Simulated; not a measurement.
Debugging a rigid scan of one bond length of CH6AlBSi, SMILES [AlH2][SiH]1BC1 (the Python package of the program (0.2.0)).

The script, `scan.py`:
```python
# -*- coding: utf-8 -*-
"""Stretching a bond of CH6AlBSi, the rest held rigid."""

import logging
import sys

import dft as az
import numpy as np

logging.basicConfig(stream=sys.stdout, format="[%(levelname)s] %(message)s")
logger = logging.getLogger("calc")
logger.setLevel(logging.INFO)

system = (
    az.Crystal.molecule()
    .atom("Al", (-1.2347, 0.9609, -1.3861))
    .atom("Si", (0.7119, 0.1967, -0.4381))
    .atom("B", (0.2336, -1.4533, 0.6573))
    .atom("C", (0.7618, -0.0688, 1.3156))
    .atom("H", (-1.3415, 1.3249, -2.9776))
    .atom("H", (-2.5448, 1.3246, -0.4681))
    .atom("H", (1.969, -0.0934, -1.1884))
    .atom("H", (-0.0219, -2.5688, 0.7558))
    .atom("H", (-0.1369, 0.437, 1.9043))
    .atom("H", (1.6867, -0.1111, 1.8284))
)

symbols = [site.symbol for site in system.cartesian_sites]
start = np.array([site.position_ang for site in system.cartesian_sites])
axis = (start[4] - start[0]) / np.linalg.norm(start[4] - start[0])
moving = [4]
lengths, energies = [1.44, 1.505, 1.571, 1.636, 1.702, 1.767, 1.832, 1.931], []
for length in lengths:
    xyz = start.copy()
    xyz[moving] += (length - np.linalg.norm(start[4] - start[0])) * axis
    point = az.Crystal.molecule()
    for symbol, place in zip(symbols, xyz):
        point = point.atom(symbol, place.tolist())
    job = (
        point.calculation()
        .basis(gaussian="6-31G*")  # atom-centred Gaussian functions
        .functional("pbe", dispersion="d4")
        .charge(0.5)
    )
    report = job.run(threads=1, backend="cpu").report
    energies.append(report["free_energy_ev"])
    logger.info(f"r = {length:6.3f} A  E = {energies[-1]:.5f} eV  <S^2> = {abs(report['mean_field']['state']['spin_squared']):.3f}")

# quartic fit about the minimum
fit = np.polynomial.Polynomial.fit(lengths, np.array(energies) - min(energies), 4).convert()
roots = [r.real for r in fit.deriv().roots() if abs(r.imag) < 1e-9 and fit.deriv(2)(r.real) > 0]
r_e = min(roots, key=lambda r: abs(r - lengths[int(np.argmin(energies))]))
logger.info(f"minimum of the fit at {r_e:.4f} A, force constant {fit.deriv(2)(r_e):.2f} eV/A^2")
```

```console
$ python scan.py
Traceback (most recent call last):
  File "scan.py", line 45, in <module>
    report = job.run(threads=1, backend="cpu").report
             ~~~~~~~^^^^^^^^^^^^^^^^^^^^^^^^^^
  ...
dft.RefusalError: invalid value for `total_charge`: a molecule in open space takes a whole number
```
(Library frames cut from the traceback.)

Why does it end like this?

The fault: a molecule's charge must be whole. The change:

```diff
--- before
+++ after
@@ -42,3 +42,2 @@
         .functional("pbe", dispersion="d4")
-        .charge(0.5)
     )
```

The mended script runs so:

`python scan.py` gives:
```text
[INFO] r =  1.440 A  E = -16270.94653 eV  <S^2> = 0.000
[INFO] r =  1.505 A  E = -16271.09085 eV  <S^2> = 0.000
[INFO] r =  1.571 A  E = -16271.15701 eV  <S^2> = 0.000
[INFO] r =  1.636 A  E = -16271.16093 eV  <S^2> = 0.000
[INFO] r =  1.702 A  E = -16271.11726 eV  <S^2> = 0.000
[INFO] r =  1.767 A  E = -16271.03876 eV  <S^2> = 0.000
[INFO] r =  1.832 A  E = -16270.93473 eV  <S^2> = 0.000
[INFO] r =  1.931 A  E = -16270.74787 eV  <S^2> = 0.000
[INFO] minimum of the fit at 1.6076 A, force constant 12.52 eV/A^2
```

Notes:
- Total energies depend on the basis set; only differences at equal settings carry meaning.
- The rest of the molecule is held rigid at a force-field or estimated start geometry, and the basis set is modest; single-reference methods fail as a bond breaks.
- The orbitals are restricted, so S² is zero by construction.
- Wall time of the script: 18 s on 1 thread of Arm Neoverse V1 (shared host), peak memory 0.19 GiB.
